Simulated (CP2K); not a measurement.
# CHClNOSn (SMILES O=C=[N][SnH][Cl]): AM1

Aim: the energy difference between two shapes of CHClNOSn at AM1, from 2 runs. The job is set up through an ASE script.

The calculation is run with CP2K 2026.2.

1 further run of the same task is left out (set aside as unsound or not needed).

## Step 1: Starting point

CHClNOSn: 6 atoms, total charge 0, spin state doublet. As SMILES, `O=C=[N][SnH][Cl]`. Geometry: a GFN2-xTB relaxation, a rough one for these elements and not checked as a minimum. This is one conformer, not always the lowest.

Bond lengths: O1–C2 1.158 Å, C2–N3 1.192 Å, N3–Sn4 2.101 Å, Sn4–Cl5 2.387 Å. Angles: O1–C2–N3 177.3°, C2–N3–Sn4 159.3°, N3–Sn4–Cl5 101.4°.

## Step 2: Energy and forces at AM1

The input, cp2k_ase.py:

```python
import numpy as np
from ase import Atoms
from ase.calculators.cp2k import CP2K

atoms = Atoms(['O', 'C', 'N', 'Sn', 'Cl', 'H'],
              positions=[(1.089310, -2.524440, -1.000760),
                         (0.668200, -1.573950, -0.490600),
                         (0.190280, -0.624730, 0.050020),
                         (-0.007000, 1.346850, 0.747820),
                         (-0.340430, 2.536770, -1.293960),
                         (-1.600360, 0.839500, 1.987490)])
atoms.set_cell([10.7, 13.1, 11.3])
atoms.center()
inp = """
&FORCE_EVAL
 METHOD Quickstep
 &DFT
  MULTIPLICITY 2
  SPIN_POLARIZED T
  &QS
   METHOD AM1
   EPS_DEFAULT 1.0E-10
   &SE
    &COULOMB
     CUTOFF [angstrom] 50
     RC_RANGE [angstrom] 0
    &END COULOMB
    &EXCHANGE
     CUTOFF [angstrom] 50
     RC_RANGE [angstrom] 0
    &END EXCHANGE
   &END SE
  &END QS
  # isolated system
  &POISSON
   PERIODIC NONE
   POISSON_SOLVER ANALYTIC
  &END POISSON
  &SCF
   SCF_GUESS ATOMIC
   EPS_SCF 1.0E-06
   MAX_SCF 100
   ADDED_MOS 2
   &DIAGONALIZATION
    ALGORITHM STANDARD
   &END DIAGONALIZATION
   &MIXING
    METHOD DIRECT_P_MIXING
    ALPHA 0.4
   &END MIXING
  &END SCF
  &PRINT
   &MOMENTS
    PERIODIC F
    REFERENCE COM
    MAX_MOMENT 1
   &END MOMENTS
   &MO ON
    ENERGIES T
    OCCUPATION_NUMBERS T
    NDIGITS 6
    &EACH
     QS_SCF 0
    &END EACH
    ADD_LAST NUMERIC
   &END MO
   &HIRSHFELD OFF
   &END HIRSHFELD
  &END PRINT
 &END DFT
 &SUBSYS
 &END SUBSYS
&END FORCE_EVAL
"""
cp2k = CP2K(command="cp2k.psmp -s", label="run", inp=inp, basis_set=None, basis_set_file=None, potential_file=None, pseudo_potential=None, xc=None, cutoff=None, max_scf=None, charge=None, uks=False,
            force_eval_method=None, print_level="LOW", poisson_solver=None, stress_tensor=False)
atoms.calc = cp2k
print("E / eV:", round(atoms.get_potential_energy(), 6))
forces = atoms.get_forces()
print(np.array2string(forces, precision=5, suppress_small=True))
print("largest force / (eV/A): %.4f" % np.linalg.norm(forces, axis=1).max())
```

Started as:

```sh
$ OMP_NUM_THREADS=1 python cp2k_ase.py
```

What it wrote:

```text
E / eV: -1125.522124
[[ 2.44122 -5.59224 -2.91529]
 [-1.6198   3.72638  1.79636]
 [-0.80349  3.30799  1.48426]
 [-1.008   -1.26105 -0.60408]
 [ 0.1488  -0.56474  0.87928]
 [ 0.84127  0.38366 -0.64053]]
largest force / (eV/A): 6.7625
```

run.out:

```text
CP2K| version string:                                       CP2K version 2026.2
 CP2K| Input file name                                                   run.inp

 GLOBAL| Basis set file name                                           BASIS_SET
 GLOBAL| Potential file name                                           POTENTIAL
 GLOBAL| Coordinate file name                                      __STD_INPUT__
 GLOBAL| Method name                                                        CP2K
 GLOBAL| Project name                                                        run
 GLOBAL| Run type                                                   ENERGY_FORCE
 GLOBAL| FFT library                                                       FFTW3
 GLOBAL| Diagonalization library                                       ScaLAPACK
 GLOBAL| Global print level                                                  LOW
 GLOBAL| Total number of message passing processes                             1
 GLOBAL| Number of threads for this process                                    1
 GLOBAL| CPU model name                                 Intel(R) Xeon(R) 6975P-C

 GENERATE|  Preliminary Number of Bonds generated:                             0
 GENERATE|  Achieved consistency in connectivity generation.

[... 3 lines left out ...]
 *** WARNING in qs_kind_types.F:2264 :: Information provided in the input ***
[... 5 lines left out ...]
 *** WARNING in qs_kind_types.F:2264 :: Information provided in the input ***
[... 5 lines left out ...]
 *** WARNING in qs_kind_types.F:2264 :: Information provided in the input ***
[... 88 lines left out ...]
  *** SCF run converged in    22 steps ***
[... 9 lines left out ...]
  Heat of formation [kcal/mol]:                                -8.64144873807122
[... 26 lines left out ...]
 SE_DIPOLE| Moment [a.u.]          -0.01854460      -0.99627018      -1.90723061
[... 1 line left out ...]
 SE_DIPOLE| Derivative [a.u.]       0.00000000       0.00000000       0.00000000
[... 27 lines left out ...]
 -------------------------------------------------------------------------------
```

It took 1.3 s on 1 thread of Intel Xeon 6975P-C (Granite Rapids), shared host; peak memory 0.18 GiB.

## Step 3: The distorted shape

The input, cp2k_ase.py:

```python
import numpy as np
from ase import Atoms
from ase.calculators.cp2k import CP2K

atoms = Atoms(['O', 'C', 'N', 'Sn', 'Cl', 'H'],
              positions=[(1.057716, -2.651188, -0.996038),
                         (0.656088, -1.590632, -0.549972),
                         (0.171635, -0.597663, 0.020975),
                         (0.040698, 1.331559, 0.718975),
                         (-0.261080, 2.622250, -1.351088),
                         (-1.582224, 0.832603, 2.130150)])
atoms.set_cell([10.6, 13.3, 11.5])
atoms.center()
template = """
&FORCE_EVAL
   METHOD Quickstep
   &DFT
      MULTIPLICITY 2
      LSD T
      &QS
         METHOD AM1
         EPS_DEFAULT 1.0E-10
         &SE
            &COULOMB
               CUTOFF [angstrom] 50
               RC_RANGE [angstrom] 0
            &END COULOMB
            &EXCHANGE
               CUTOFF [angstrom] 50
               RC_RANGE [angstrom] 0
            &END EXCHANGE
         &END SE
      &END QS
      &POISSON
         PERIODIC NONE
         POISSON_SOLVER ANALYTIC
      &END POISSON
      &SCF
         SCF_GUESS ATOMIC
         EPS_SCF 1.0E-06
         MAX_SCF 100
         ADDED_MOS 2
         &DIAGONALIZATION
            ALGORITHM STANDARD
         &END DIAGONALIZATION
         &MIXING
            METHOD DIRECT_P_MIXING
            ALPHA 0.4
         &END MIXING
      &END SCF
      ! extra output
      &PRINT
         &MOMENTS
            PERIODIC F
            REFERENCE COM
            MAX_MOMENT 1
         &END MOMENTS
         &MO ON
            ENERGIES T
            OCCUPATION_NUMBERS T
            NDIGITS 6
            &EACH
               QS_SCF 0
            &END EACH
            ADD_LAST NUMERIC
         &END MO
         &HIRSHFELD OFF
         &END HIRSHFELD
      &END PRINT
   &END DFT
   &SUBSYS
   &END SUBSYS
&END FORCE_EVAL
"""
cp2k = CP2K(command="cp2k.psmp -s", label="mol", inp=template, basis_set=None, basis_set_file=None, potential_file=None, pseudo_potential=None, xc=None, cutoff=None, max_scf=None, charge=None, uks=False,
            force_eval_method=None, print_level="LOW", poisson_solver=None, stress_tensor=False)
atoms.calc = cp2k
print("E / eV:", round(atoms.get_potential_energy(), 6))
forces = atoms.get_forces()
print(np.array2string(forces, precision=5, suppress_small=True))
print("largest force / (eV/A): %.4f" % np.linalg.norm(forces, axis=1).max())
```

Started as:

```sh
$ OMP_NUM_THREADS=1 python cp2k_ase.py
```

What it wrote:

```text
E / eV: -1125.453435
[[-0.39013  1.24662  0.33259]
 [-1.26206  1.6777   1.50318]
 [ 1.7039  -1.98263 -1.61306]
 [-0.82955 -0.2623  -1.04179]
 [ 0.19776 -0.92563  1.33799]
 [ 0.58008  0.24625 -0.51891]]
largest force / (eV/A): 3.0718
```

mol.out:

```text
CP2K| version string:                                       CP2K version 2026.2
 CP2K| Input file name                                                   mol.inp

 GLOBAL| Basis set file name                                           BASIS_SET
 GLOBAL| Potential file name                                           POTENTIAL
 GLOBAL| Coordinate file name                                      __STD_INPUT__
 GLOBAL| Method name                                                        CP2K
 GLOBAL| Project name                                                        mol
 GLOBAL| Run type                                                   ENERGY_FORCE
 GLOBAL| FFT library                                                       FFTW3
 GLOBAL| Diagonalization library                                       ScaLAPACK
 GLOBAL| Global print level                                                  LOW
 GLOBAL| Total number of message passing processes                             1
 GLOBAL| Number of threads for this process                                    1
 GLOBAL| CPU model name                                 Intel(R) Xeon(R) 6975P-C

 GENERATE|  Preliminary Number of Bonds generated:                             0
 GENERATE|  Achieved consistency in connectivity generation.

[... 3 lines left out ...]
 *** WARNING in qs_kind_types.F:2264 :: Information provided in the input ***
[... 5 lines left out ...]
 *** WARNING in qs_kind_types.F:2264 :: Information provided in the input ***
[... 5 lines left out ...]
 *** WARNING in qs_kind_types.F:2264 :: Information provided in the input ***
[... 89 lines left out ...]
  *** SCF run converged in    23 steps ***
[... 9 lines left out ...]
  Heat of formation [kcal/mol]:                                -7.05742423759761
[... 26 lines left out ...]
 SE_DIPOLE| Moment [a.u.]          -0.03529771      -0.78926434      -1.99483535
[... 1 line left out ...]
 SE_DIPOLE| Derivative [a.u.]       0.00000000       0.00000000       0.00000000
[... 27 lines left out ...]
 -------------------------------------------------------------------------------
```

Wall time 1.4 s (1 thread of Intel Xeon 6975P-C (Granite Rapids), shared host); peak memory 0.18 GiB.

## Step 4: Outcome

At AM1:

| quantity | value |
| --- | --- |
| first shape: total energy | -41.36218 Eh |
| first shape: dipole moment | 5.47 D |
| first shape: HOMO energy (highest over α and β) | -10.10 eV |
| first shape: LUMO energy (lowest over α and β) | -2.61 eV |
| first shape: heat of formation | -8.6 kcal/mol |
| distorted shape: total energy | -41.35965 Eh |
| distorted shape: dipole moment | 5.45 D |
| distorted shape: HOMO energy (highest over α and β) | -10.11 eV |
| distorted shape: LUMO energy (lowest over α and β) | -2.43 eV |
| distorted shape: heat of formation | -7.1 kcal/mol |
| energy change with the atoms displaced | 0.069 eV |

What this shows: With the atoms displaced the energy rises by 0.07 eV (6.6 kJ/mol). The first shape isn't relaxed at this level, so the change isn't measured from a minimum.
